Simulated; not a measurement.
# Rb2As2Pd: a trial structure relaxed, part 2 of 3

Where does Rb2As2Pd go from the start given, ThCr2Si2 type (I4/mmm, No. 139)?

DFT PBE, scalar-relativistic, plane waves, PAW. Earlier steps stand in the parts before.

### Step 4. Full relaxation

Contents of input.yaml:

```yaml
crystal:
  lattice:
    - [-2.4634455361, 2.4634455361, 6.8195965609]
    - [2.4634455361, -2.4634455361, 6.8195965609]
    - [2.4634455361, 2.4634455361, -6.8195965609]
  atoms:
    - { symbol: Rb, position: [0.25, 0.75, 0.5] }
    - { symbol: Rb, position: [0.75, 0.25, 0.5] }
    - { symbol: As, position: [0.5820946206, 0.5820946206, 0.0] }
    - { symbol: As, position: [0.4179053794, 0.4179053794, 0.0] }
    - { symbol: Pd, position: [0.0, 0.0, 0.0] }
basis:
  ecutwfc: 420
kpoints:
  mp_grid: { grid: [12, 12, 12] }
hamiltonian:
  xc: pbe
scf:
  occupations: { method: gaussian, width: 0.1 }
output:
  forces: true
  stress: true
  eigenvalues: true
relax:
  adjacent_minimum: "off"
  f_tol: 0.01
  max_steps: 80
  cell: { stress_tol: 0.05 }
```

On the command line:

```console
> dft run input.yaml --threads 1 --pin off --max-ram 2560MiB --backend cpu --events-out ev --progress --plain --runs-dir out
```

The log of the run:

```text
Warning: RAYON_NUM_THREADS=1 ignored (pool sized by the plan → 1); use --threads N
basis.fft_grid_basis auto: the FFT boxes are laid along the combinations [[1, 0, 1], [0, 1, 1], [0, 0, 1]] of the cell's own vectors, 4.927, 4.927 and 7.658 Å long. The dense box has 36×36×54 points. Along the cell's own vectors, as sized, it would have 54×54×54, 2.25 times as many. Of the 16 symmetry operations that the crystal satisfies within crystal.symmetry.tolerance (time reversal apart; of a slab, those that keep its plane) the dense box along the cell's own vectors carries 16, and the one as laid loses 12 of those. basis.fft_grid_basis: typed keeps the cell's own vectors: state it where this run's energies or levels are differenced outside the engine with another run's, or held beside a run that keeps those vectors.
Engine: dft, x86_64-unknown-linux-gnu
Pseudopotentials: kind: paw
Pseudopotential: Rb, paw, valence charge 9, recommended cutoff 420 eV (normal), Rb.paw
Pseudopotential: As, paw, valence charge 15, recommended cutoff 420 eV (normal), As.paw
Pseudopotential: Pd, paw, valence charge 18, recommended cutoff 420 eV (normal), Pd.paw
Functional definition: PBE
  parameter kappa = 0.804
  parameter beta = 0.06672455060314922
  exchange = pbe_x(kappa = kappa, mu = beta*pi^2/3)
  correlation = pbe_c(beta = beta)
Crystal: 5 atoms, lattice volume = 165.541 Å³
Basis set: ecut = 420 eV, 3235 PW (Γ), FFT grids on a1+a3, a2+a3, a3, exchange–correlation on 72×72×108 points (8 copies of the dense FFT grid, shifted against one another)
Bands: 40, of which v1, the nominal top of the filled ones, is band 33 counted from 1 (32 counted from 0)
Symmetry: 16 space group operations
Space group: I4/mmm (ITA 139), of the structure as read, at distance tolerance 5.5e-5 Å
k-points: 163 of 1728
Non-local potential: Rb, projectors of the file, l = 0: 3, l = 1: 2, l = 2: 2
Non-local potential: As, projectors of the file, l = 0: 2, l = 1: 2, l = 2: 3, l = 3: 1
Non-local potential: Pd, projectors of the file, l = 0: 2, l = 1: 2, l = 2: 2, l = 3: 1
PAW form: soft (Blöchl's): semilocal exchange-correlation on the pseudo side does not see the compensation charge
PAW one-centre angular grid: Rb, 110 points (default); XC on 64 Gauss nodes
PAW one-centre angular grid: As, 590 points (default); XC on 64 Gauss nodes
PAW one-centre angular grid: Pd, 590 points (default); XC on 64 Gauss nodes
Initial density: superposition of atomic densities (neutral atoms: chi_scale 0, normalization atom), corrected by the library's trained network
Initial wavefunctions: pseudopotential atomic-orbital guess
Functional: x = pbe(κ = 0.804, μ = 0.2195149727645171), c = pbe(β = 0.06672455060314922)
SCF iter   1: F=—  HF=-23217.675311 eV  |F-HF|=—  |Δ(HF+E_count)|=         —  Δρ=4.83e-3  dr2=1.54e-2  ethr=1.77e-3  ⟨swp⟩=8.0  Hψ=27929  notcnv=0
preconditioner: auto → LDOS  [metal: Δε(μ)=0.013 eV  Ē_g=8.885 eV  σ=0.100 eV  W_gap=0.08  n_scr=32 (ndim 8)  ℏωp=16.8 eV  f_vac=0.012  D(μ)=2.95/eV (n_scr^D=10)  β→1.0]
SCF iter   2: F=—  HF=-23217.677221 eV  |F-HF|=—  |Δ(HF+E_count)|=   1.91e-3  Δρ=9.33e-4  dr2=1.46e-3  ethr=2.33e-5  ⟨swp⟩=2.4  Hψ=13114  notcnv=0
SCF iter   3: F=—  HF=-23217.677172 eV  |F-HF|=—  |Δ(HF+E_count)|=   4.89e-5  Δρ=3.85e-4  dr2=5.44e-4  ethr=2.21e-6  ⟨swp⟩=2.0  Hψ=11723  notcnv=0
SCF iter   4: F=—  HF=-23217.677075 eV  |F-HF|=—  |Δ(HF+E_count)|=   9.67e-5  Δρ=1.91e-4  dr2=2.88e-5  ethr=8.24e-7  ⟨swp⟩=2.0  Hψ=8128  notcnv=0
SCF iter   5: F=—  HF=-23217.677192 eV  |F-HF|=—  |Δ(HF+E_count)|=   1.17e-4  Δρ=6.98e-5  dr2=3.66e-6  ethr=4.36e-8  ⟨swp⟩=2.0  Hψ=11361  notcnv=0
SCF iter   6: F=—  HF=-23217.677193 eV  |F-HF|=—  |Δ(HF+E_count)|=   4.14e-7  Δρ=3.24e-5  dr2=1.88e-6  ethr=5.54e-9  ⟨swp⟩=2.0  Hψ=11717  notcnv=0
SCF iter   7: F=-23217.677193 eV  HF=-23217.677193 eV  |F-HF|=3.87e-8  |Δ(HF+E_count)|=   2.13e-7  Δρ=6.46e-6  dr2=6.49e-8  ethr=1.52e-10  ⟨swp⟩=8.9  Hψ=31175  notcnv=0
SCF 1 converged in 7 iterations: F = -23217.677193 eV  dr2 = 6.49e-8
relax step   1: F+E_penalty+E_count = -23217.67719262 eV  Δ(F+E_penalty+E_count) = +0.000e0 eV  max|allowed force component| = 4.562e-2 eV/Å  Δτ_max = 0.0000 Å  P = +0.005 GPa  Ω = 165.541 Å³  (7 SCF iters, dr2 threshold 1.00e-7 eV, accepted)
Crystal: 5 atoms, lattice volume = 165.410 Å³
Initial density: handed on by an earlier stage of this run
Initial wavefunctions: those handed on with the density
iter 1 solved again at ethr=3.54e-7 eV; its pass at ethr=3.10e-3 eV (dr2=2.34e-4 eV) is discarded
SCF iter   1: F=—  HF=-23217.677436 eV  |F-HF|=—  |Δ(HF+E_count)|=         —  Δρ=2.64e-4  dr2=2.20e-4  ethr=3.54e-7  ⟨swp⟩=2.0  Hψ=29113  notcnv=0
preconditioner: auto → LDOS  [metal: Δε(μ)=0.015 eV  Ē_g=8.891 eV  σ=0.100 eV  W_gap=0.08  n_scr=32 (ndim 8)  ℏωp=16.8 eV  f_vac=0.016  D(μ)=2.85/eV (n_scr^D=10)  β→1.0]
SCF iter   2: F=—  HF=-23217.677430 eV  |F-HF|=—  |Δ(HF+E_count)|=   5.67e-6  Δρ=2.30e-4  dr2=1.01e-4  ethr=3.33e-7  ⟨swp⟩=2.0  Hψ=8073  notcnv=0
SCF iter   3: F=—  HF=-23217.677535 eV  |F-HF|=—  |Δ(HF+E_count)|=   1.05e-4  Δρ=3.94e-5  dr2=3.58e-6  ethr=1.53e-7  ⟨swp⟩=2.0  Hψ=11879  notcnv=0
SCF iter   4: F=-23217.677535 eV  HF=-23217.677535 eV  |F-HF|=1.55e-9  |Δ(HF+E_count)|=   1.05e-7  Δρ=7.09e-6  dr2=1.11e-7  ethr=1.97e-10  ⟨swp⟩=5.0  Hψ=29477  notcnv=0
SCF 2 converged in 4 iterations: F = -23217.677535 eV  dr2 = 1.11e-7
relax step   2: F+E_penalty+E_count = -23217.67753473 eV  Δ(F+E_penalty+E_count) = -3.421e-4 eV  max|allowed force component| = 1.765e-3 eV/Å  Δτ_max = 0.0000 Å  P = -0.036 GPa  Ω = 165.410 Å³  energy of the carried Pulay correction = +1.004e-5 eV  (4 SCF iters, dr2 threshold 1.30e-7 eV, accepted)
Crystal: 5 atoms, lattice volume = 164.382 Å³
Basis set: ecut = 420 eV, 3219 PW (Γ), FFT grids on a1+a3, a2+a3, a3, exchange–correlation on 72×72×108 points (8 copies of the dense FFT grid, shifted against one another)
iter 1 solved again at ethr=1.32e-5 eV; its pass at ethr=3.10e-3 eV (dr2=8.70e-3 eV) is discarded
SCF iter   1: F=—  HF=-23217.679264 eV  |F-HF|=—  |Δ(HF+E_count)|=         —  Δρ=1.52e-3  dr2=8.01e-3  ethr=1.32e-5  ⟨swp⟩=1.2  Hψ=30099  notcnv=0
preconditioner: auto → LDOS  [metal: Δε(μ)=0.021 eV  Ē_g=8.895 eV  σ=0.100 eV  W_gap=0.12  n_scr=32 (ndim 8)  ℏωp=16.9 eV  f_vac=0.014  D(μ)=2.73/eV (n_scr^D=10)  β→1.0]
SCF iter   2: F=—  HF=-23217.678791 eV  |F-HF|=—  |Δ(HF+E_count)|=   4.74e-4  Δρ=1.38e-3  dr2=3.78e-3  ethr=1.21e-5  ⟨swp⟩=2.0  Hψ=8021  notcnv=0
SCF iter   3: F=—  HF=-23217.678309 eV  |F-HF|=—  |Δ(HF+E_count)|=   4.82e-4  Δρ=1.14e-4  dr2=1.87e-5  ethr=5.72e-6  ⟨swp⟩=2.0  Hψ=7507  notcnv=0
SCF iter   4: F=—  HF=-23217.678297 eV  |F-HF|=—  |Δ(HF+E_count)|=   1.16e-5  Δρ=3.84e-5  dr2=2.17e-6  ethr=2.83e-8  ⟨swp⟩=2.0  Hψ=11949  notcnv=0
SCF iter   5: F=—  HF=-23217.678439 eV  |F-HF|=—  |Δ(HF+E_count)|=   1.42e-4  Δρ=1.05e-5  dr2=2.47e-7  ethr=3.28e-9  ⟨swp⟩=2.0  Hψ=11592  notcnv=0
SCF iter   6: F=-23217.678439 eV  HF=-23217.678439 eV  |F-HF|=9.23e-9  |Δ(HF+E_count)|=   9.51e-8  Δρ=2.94e-6  dr2=1.31e-8  ethr=2.36e-11  ⟨swp⟩=4.4  Hψ=31726  notcnv=0
SCF 3 converged in 6 iterations: F = -23217.678439 eV  dr2 = 1.31e-8
relax step   3: F+E_penalty+E_count = -23217.67843949 eV  Δ(F+E_penalty+E_count) = -9.048e-4 eV  max|allowed force component| = 4.676e-2 eV/Å  Δτ_max = 0.0033 Å  P = -0.090 GPa  Ω = 164.382 Å³  energy of the carried Pulay correction = +8.930e-5 eV  (6 SCF iters, dr2 threshold 1.55e-8 eV, accepted)
Crystal: 5 atoms, lattice volume = 162.318 Å³
Basis set: ecut = 420 eV, 3155 PW (Γ), FFT grids on a1+a3, a2+a3, a3, exchange–correlation on 72×72×108 points (8 copies of the dense FFT grid, shifted against one another)
iter 1 solved again at ethr=5.10e-5 eV; its pass at ethr=3.10e-3 eV (dr2=3.37e-2 eV) is discarded
SCF iter   1: F=—  HF=-23217.682804 eV  |F-HF|=—  |Δ(HF+E_count)|=         —  Δρ=2.91e-3  dr2=3.01e-2  ethr=5.10e-5  ⟨swp⟩=1.1  Hψ=30419  notcnv=0
preconditioner: auto → LDOS  [metal: Δε(μ)=0.017 eV  Ē_g=8.914 eV  σ=0.100 eV  W_gap=0.09  n_scr=32 (ndim 8)  ℏωp=17.0 eV  f_vac=0.012  D(μ)=2.54/eV (n_scr^D=10)  β→1.0]
SCF iter   2: F=—  HF=-23217.681021 eV  |F-HF|=—  |Δ(HF+E_count)|=   1.78e-3  Δρ=2.67e-3  dr2=1.44e-2  ethr=4.57e-5  ⟨swp⟩=2.0  Hψ=8016  notcnv=0
SCF iter   3: F=—  HF=-23217.679230 eV  |F-HF|=—  |Δ(HF+E_count)|=   1.79e-3  Δρ=1.90e-4  dr2=3.98e-5  ethr=2.18e-5  ⟨swp⟩=2.0  Hψ=7450  notcnv=0
SCF iter   4: F=—  HF=-23217.679368 eV  |F-HF|=—  |Δ(HF+E_count)|=   1.38e-4  Δρ=6.73e-5  dr2=6.92e-6  ethr=6.03e-8  ⟨swp⟩=2.0  Hψ=11977  notcnv=0
SCF iter   5: F=—  HF=-23217.679370 eV  |F-HF|=—  |Δ(HF+E_count)|=   1.72e-6  Δρ=1.81e-5  dr2=6.85e-7  ethr=1.05e-8  ⟨swp⟩=2.0  Hψ=11262  notcnv=0
SCF iter   6: F=-23217.679370 eV  HF=-23217.679370 eV  |F-HF|=2.42e-8  |Δ(HF+E_count)|=   2.45e-7  Δρ=4.89e-6  dr2=3.48e-8  ethr=2.07e-10  ⟨swp⟩=7.2  Hψ=29796  notcnv=0
SCF 4 converged in 6 iterations: F = -23217.679370 eV  dr2 = 3.48e-8
relax step   4: F+E_penalty+E_count = -23217.67936981 eV  Δ(F+E_penalty+E_count) = -9.303e-4 eV  max|allowed force component| = 5.551e-2 eV/Å  Δτ_max = 0.0063 Å  P = -0.090 GPa  Ω = 162.318 Å³  energy of the carried Pulay correction = +2.499e-4 eV  (6 SCF iters, dr2 threshold 1.37e-7 eV, accepted)
Crystal: 5 atoms, lattice volume = 161.325 Å³
Basis set: ecut = 420 eV, 3139 PW (Γ), FFT grids on a1+a3, a2+a3, a3, exchange–correlation on 72×72×108 points (8 copies of the dense FFT grid, shifted against one another)
iter 1 solved again at ethr=8.62e-6 eV; its pass at ethr=3.10e-3 eV (dr2=5.69e-3 eV) is discarded
SCF iter   1: F=—  HF=-23217.680302 eV  |F-HF|=—  |Δ(HF+E_count)|=         —  Δρ=1.29e-3  dr2=6.17e-3  ethr=8.62e-6  ⟨swp⟩=2.3  Hψ=29387  notcnv=0
preconditioner: auto → LDOS  [metal: Δε(μ)=0.005 eV  Ē_g=8.939 eV  σ=0.100 eV  W_gap=0.03  n_scr=32 (ndim 8)  ℏωp=17.0 eV  f_vac=0.011  D(μ)=2.40/eV (n_scr^D=10)  β→1.0]
SCF iter   2: F=—  HF=-23217.679976 eV  |F-HF|=—  |Δ(HF+E_count)|=   3.26e-4  Δρ=1.31e-3  dr2=3.57e-3  ethr=8.62e-6  ⟨swp⟩=2.0  Hψ=8025  notcnv=0
SCF iter   3: F=—  HF=-23217.679538 eV  |F-HF|=—  |Δ(HF+E_count)|=   4.38e-4  Δρ=9.56e-5  dr2=9.77e-6  ethr=5.40e-6  ⟨swp⟩=2.0  Hψ=7407  notcnv=0
SCF iter   4: F=—  HF=-23217.679669 eV  |F-HF|=—  |Δ(HF+E_count)|=   1.31e-4  Δρ=3.70e-5  dr2=1.71e-6  ethr=1.48e-8  ⟨swp⟩=2.0  Hψ=12052  notcnv=0
SCF iter   5: F=-23217.679669 eV  HF=-23217.679669 eV  |F-HF|=1.01e-7  |Δ(HF+E_count)|=   1.80e-7  Δρ=7.46e-6  dr2=1.37e-7  ethr=2.92e-10  ⟨swp⟩=4.7  Hψ=33673  notcnv=0
SCF 5 converged in 5 iterations: F = -23217.679669 eV  dr2 = 1.37e-7
relax step   5: F+E_penalty+E_count = -23217.67966887 eV  Δ(F+E_penalty+E_count) = -2.991e-4 eV  max|allowed force component| = 2.393e-2 eV/Å  Δτ_max = 0.0025 Å  P = -0.037 GPa  Ω = 161.325 Å³  energy of the carried Pulay correction = +3.279e-4 eV  (5 SCF iters, dr2 threshold 1.93e-7 eV, accepted)
Crystal: 5 atoms, lattice volume = 161.172 Å³
iter 1 solved again at ethr=1.08e-7 eV; its pass at ethr=3.10e-3 eV (dr2=7.11e-5 eV) is discarded
SCF iter   1: F=—  HF=-23217.679597 eV  |F-HF|=—  |Δ(HF+E_count)|=         —  Δρ=1.37e-4  dr2=7.85e-5  ethr=1.08e-7  ⟨swp⟩=2.2  Hψ=29237  notcnv=0
preconditioner: auto → LDOS  [metal: Δε(μ)=0.008 eV  Ē_g=8.948 eV  σ=0.100 eV  W_gap=0.05  n_scr=32 (ndim 8)  ℏωp=17.1 eV  f_vac=0.011  D(μ)=2.37/eV (n_scr^D=10)  β→1.0]
SCF iter   2: F=—  HF=-23217.679586 eV  |F-HF|=—  |Δ(HF+E_count)|=   1.16e-5  Δρ=1.39e-4  dr2=4.15e-5  ethr=1.08e-7  ⟨swp⟩=2.0  Hψ=7948  notcnv=0
SCF iter   3: F=—  HF=-23217.679581 eV  |F-HF|=—  |Δ(HF+E_count)|=   4.40e-6  Δρ=3.85e-5  dr2=3.06e-6  ethr=6.29e-8  ⟨swp⟩=2.0  Hψ=11707  notcnv=0
SCF iter   4: F=—  HF=-23217.679717 eV  |F-HF|=—  |Δ(HF+E_count)|=   1.35e-4  Δρ=4.07e-6  dr2=4.61e-8  ethr=4.64e-9  ⟨swp⟩=2.0  Hψ=7373  notcnv=0
SCF iter   5: F=-23217.679717 eV  HF=-23217.679717 eV  |F-HF|=2.36e-10  |Δ(HF+E_count)|=   2.11e-9  Δρ=1.01e-6  dr2=2.02e-9  ethr=5.42e-11  ⟨swp⟩=5.0  Hψ=23615  notcnv=0
SCF 6 converged in 5 iterations: F = -23217.679717 eV  dr2 = 2.02e-9
relax step   6: F+E_penalty+E_count = -23217.67971665 eV  Δ(F+E_penalty+E_count) = -4.778e-5 eV  max|allowed force component| = 9.754e-4 eV/Å  Δτ_max = 0.0001 Å  P = +0.000 GPa  Ω = 161.172 Å³  energy of the carried Pulay correction = +3.400e-4 eV  (5 SCF iters, dr2 threshold 3.58e-8 eV, accepted)
Initial wavefunctions: pseudopotential atomic-orbital guess (no wavefunctions were taken with the density)
iter 1 solved again at ethr=1.51e-6 eV; its pass at ethr=3.10e-3 eV (dr2=9.97e-4 eV) is discarded
SCF iter   1: F=—  HF=-23217.679254 eV  |F-HF|=—  |Δ(HF+E_count)|=         —  Δρ=4.09e-5  dr2=3.09e-7  ethr=1.51e-6  ⟨swp⟩=3.0  Hψ=45351  notcnv=0
eigensolver tolerance schedule: the retry pair's looser diagonalisation over-reported the residual by 3228.24 of it (diagonalisation noise at an unbounded share of the residual, at the tolerance the schedule requests for it); recorded, not acted on — ethr = c·dr2/N_el stays at c = 1.0e-1
preconditioner: auto → LDOS  [metal: Δε(μ)=0.011 eV  Ē_g=8.949 eV  σ=0.100 eV  W_gap=0.06  n_scr=32 (ndim 8)  ℏωp=17.1 eV  f_vac=0.011  D(μ)=2.37/eV (n_scr^D=10)  β→1.0]
SCF iter   2: F=—  HF=-23217.679402 eV  |F-HF|=—  |Δ(HF+E_count)|=   1.48e-4  Δρ=1.46e-5  dr2=3.06e-7  ethr=4.68e-10  ⟨swp⟩=2.9  Hψ=13034  notcnv=0
SCF iter   3: F=—  HF=-23217.679402 eV  |F-HF|=—  |Δ(HF+E_count)|=   1.60e-7  Δρ=5.85e-6  dr2=5.96e-8  ethr=4.64e-10  ⟨swp⟩=2.0  Hψ=11911  notcnv=0
SCF iter   4: F=—  HF=-23217.679402 eV  |F-HF|=—  |Δ(HF+E_count)|=   3.42e-8  Δρ=7.63e-7  dr2=1.00e-9  ethr=9.04e-11  ⟨swp⟩=2.8  Hψ=11361  notcnv=0
SCF iter   5: F=—  HF=-23217.679402 eV  |F-HF|=—  |Δ(HF+E_count)|=   3.17e-9  Δρ=2.62e-7  dr2=8.02e-11  ethr=1.52e-12  ⟨swp⟩=2.0  Hψ=11283  notcnv=0
SCF iter   6: F=-23217.679402 eV  HF=-23217.679402 eV  |F-HF|=7.28e-12  |Δ(HF+E_count)|=  2.69e-10  Δρ=4.35e-8  dr2=3.38e-12  ethr=1.00e-12  ⟨swp⟩=5.1  Hψ=22755  notcnv=0
SCF 7 converged in 6 iterations: F = -23217.679402 eV  dr2 = 3.38e-12
relax step   7: F+E_penalty+E_count = -23217.67940164 eV  Δ(F+E_penalty+E_count) = +3.150e-4 eV  max|allowed force component| = 9.516e-4 eV/Å  Δτ_max = 0.0000 Å  P = +0.001 GPa  Ω = 161.172 Å³  stress off target by 2.90e-3 GPa  SCF on the basis re-selected at this cell (its energy is not comparable with the rows above)  (6 SCF iters)
basis re-selected at this cell: Δ(F+E_penalty+E_count) = +3.150e-4 eV, ΔP = +0.001 GPa vs the last step (what re-selecting the basis moved, of the pressure what is left beyond the Pulay correction that the steps carried, after the strain that the cell walked since its last selection, with what the two solves' SCF thresholds leave and, on support functions, any second-order correction that the steps lacked; it is no measure of the basis error at this ecutwfc). This SCF's stress stands 2.90e-3 GPa from its target on what of the cell is left free (relax.cell.stress_tol is 5.00e-2 GPa) and its largest allowed force component is 9.52e-4 eV/Å (relax.f_tol is 1.00e-2 eV/Å): within both
SCF converged after 6 iterations
Free energy (F): -23217.679402 eV
Harris-Foulkes:  -23217.679402 eV  (|F-HF|=7.28e-12)
Internal energy: -23217.667572 eV  (E = F + TS)
E sigma→0 (E₀):  -23217.673487 eV
Entropy (-TS):   -0.011830 eV (-2.366 meV/atom)
Fermi energy:    7.152552 eV
--- Per-component energies (eV) ---
  E_band       = -1042.792476
  E_kinetic    = 1105.570453
  E_local      = -8586.380754  (includes V_loc(G=0)·N_el)
  E_nonlocal   = -772.996671
  E_hartree    = 3896.251822
  E_xc         = -584.626290
  E_vxc        = -638.775993  (∫ρ·V_xc dr)
  E_paw        = -12659.066450  (= ΣΔE_a)
  E_vpaw       = 57.286673  (= ΣTr[D̂ρ^β])
  E_aug_tail   = 0.000219  (compensation charges beyond the density's cutoff)
  E_ewald      = -5616.419901
  E_smearing   = -0.011830  (= −TS)
  E_closure    = 0.000000  (closes the sum)
  Σ components = -23217.679402   (vs F -23217.679402, Δ=0.00e0)
--- Forces (eV/Å), atoms counted from 1 ---
  atom   1  Rb    -0.00000000     0.00000000    -0.00000000
  atom   2  Rb     0.00000000     0.00000000     0.00000000
  atom   3  As     0.00000000     0.00000000    -0.00095163
  atom   4  As     0.00000000     0.00000000     0.00095163
  atom   5  Pd    -0.00000000     0.00000000     0.00000000
  max |Σ_I F_I| component: 2.19e-17 eV/Å
--- Stress (GPa, compression-positive) ---
        0.000522       0.000000      -0.000000
        0.000000       0.000522       0.000000
       -0.000000       0.000000       0.002898
  P = ⅓ Tr σ = 0.0013 GPa (0.013 kbar)
--- Band table (eV; the first three rows and the last of 163) ---
  k-point 0: bands = ["-75.7484", "-41.7061", "-41.4520", "-41.4520", "-28.8247", "-28.7183", "-28.7183", "-28.6653", "-28.6633", "-28.6553", "-28.6532", "-28.6285", "-28.6285", "-28.5727", "-21.4915", "-21.1932", "-6.1640", "-6.1640", "-5.6653", "-5.2329", "-5.0757", "-5.0163", "-5.0163", "-1.4948", "3.1698", "4.8135", "4.8135", "5.7288", "5.7288", "5.8455", "5.8711", "6.0076", "6.6925", "7.2488", "7.7512", "7.7512", "8.8504", "9.9365", "10.7493", "11.3952"]
  k-point 1: bands = ["-75.7484", "-41.7061", "-41.4520", "-41.4520", "-28.8247", "-28.7183", "-28.7183", "-28.6653", "-28.6633", "-28.6552", "-28.6532", "-28.6285", "-28.6285", "-28.5727", "-21.4814", "-21.2032", "-6.1888", "-6.0869", "-5.6402", "-5.3065", "-5.0909", "-5.0417", "-5.0065", "-1.4978", "3.2275", "4.5478", "4.7632", "5.7038", "5.7652", "5.8285", "5.9234", "6.0625", "7.1021", "7.3023", "7.6839", "7.6926", "8.9286", "10.0511", "10.7043", "11.4176"]
  k-point 2: bands = ["-75.7484", "-41.7061", "-41.4521", "-41.4521", "-28.8247", "-28.7183", "-28.7183", "-28.6653", "-28.6633", "-28.6552", "-28.6532", "-28.6285", "-28.6285", "-28.5726", "-21.4538", "-21.2301", "-6.2535", "-5.8704", "-5.5727", "-5.5583", "-5.1316", "-5.0478", "-4.9801", "-1.5080", "3.3667", "4.1567", "4.6502", "5.6299", "5.7863", "5.8402", "6.0323", "6.1057", "7.2069", "7.5224", "7.8867", "7.9862", "9.0989", "10.2691", "10.4432", "11.4981"]
  k-point 162: bands = ["-75.7484", "-41.7061", "-41.4520", "-41.4520", "-28.8247", "-28.7183", "-28.7183", "-28.6653", "-28.6633", "-28.6552", "-28.6532", "-28.6285", "-28.6285", "-28.5727", "-21.4914", "-21.1933", "-6.1645", "-6.1645", "-5.9878", "-5.0747", "-5.0161", "-5.0161", "-4.6942", "-1.9072", "3.6592", "5.0375", "5.0375", "5.6093", "5.6093", "5.7382", "5.8444", "6.0106", "6.7088", "6.9903", "7.2830", "7.2830", "9.5845", "9.6007", "9.9278", "11.3488"]
--- Relaxed structure (6 steps of the walk, 6 accepted, 1 SCFs on fresh bases) ---
  F+E_penalty+E_count = -23217.67940164 eV   max|allowed force component| = 9.516e-4 eV/Å   (the final SCF, on the basis selected at the relaxed cell)
  cell:  # Å, volume = 161.1716 Å³
    - [-2.4157766625534665, 2.415776662553466, 6.904227450428597]
    - [2.4157766625534665, -2.415776662553466, 6.904227450428597]
    - [2.4157766625534665, 2.415776662553466, -6.904227450428597]
  atoms:
    - { symbol: Rb, position: [0.25000000000000006, 0.75, 0.5] }
    - { symbol: Rb, position: [0.75, 0.25000000000000006, 0.5] }
    - { symbol: As, position: [0.5811910103345104, 0.5811910103345104, 4.8771133854585345e-34] }
    - { symbol: As, position: [0.41880898966548974, 0.41880898966548974, 5.5447034395087904e-34] }
    - { symbol: Pd, position: [1.2768348713908642e-20, 1.2768348713908278e-20, -3.114997676918904e-36] }
```

It took 92 s on 1 thread of AMD EPYC 9R45 (Zen 5), shared host; peak memory 1 GiB.

Step by step:

```csv
step,energy from step 1 (eV/cell),largest force component (eV/Å),pressure (GPa),volume (Å³)
1,0.0000,0.0456,0.01,165.54
2,-0.0003,0.0018,-0.04,165.41
3,-0.0012,0.0468,-0.09,164.38
4,-0.0022,0.0555,-0.09,162.32
5,-0.0025,0.0239,-0.04,161.32
6,-0.0025,0.0010,0.00,161.17
7,-0.0022,0.0010,0.00,161.17
```

Step 1 is the start. Step 7 repeats the geometry before it on a plane-wave basis chosen anew for that cell, so its energy need not be comparable with the rows above.

Lengths and angles in the start's conventional setting:

|  | before | after | change |
| --- | --- | --- | --- |
| a (Å) | 4.927 | 4.832 | -1.9 % |
| b (Å) | 4.927 | 4.832 | -1.9 % |
| c (Å) | 13.639 | 13.808 | +1.2 % |
| volume (Å³/atom) | 33.11 | 32.23 | -2.6 % |
| shortest distance (Å) | 2.239 | 2.242 | +0.1 % |
| space group (0.01 Å) | I4/mmm | I4/mmm | same |

The run keeps the 16 symmetry operations of the start, so it could not have lowered the symmetry.

(Continued in part 3 of 3.)
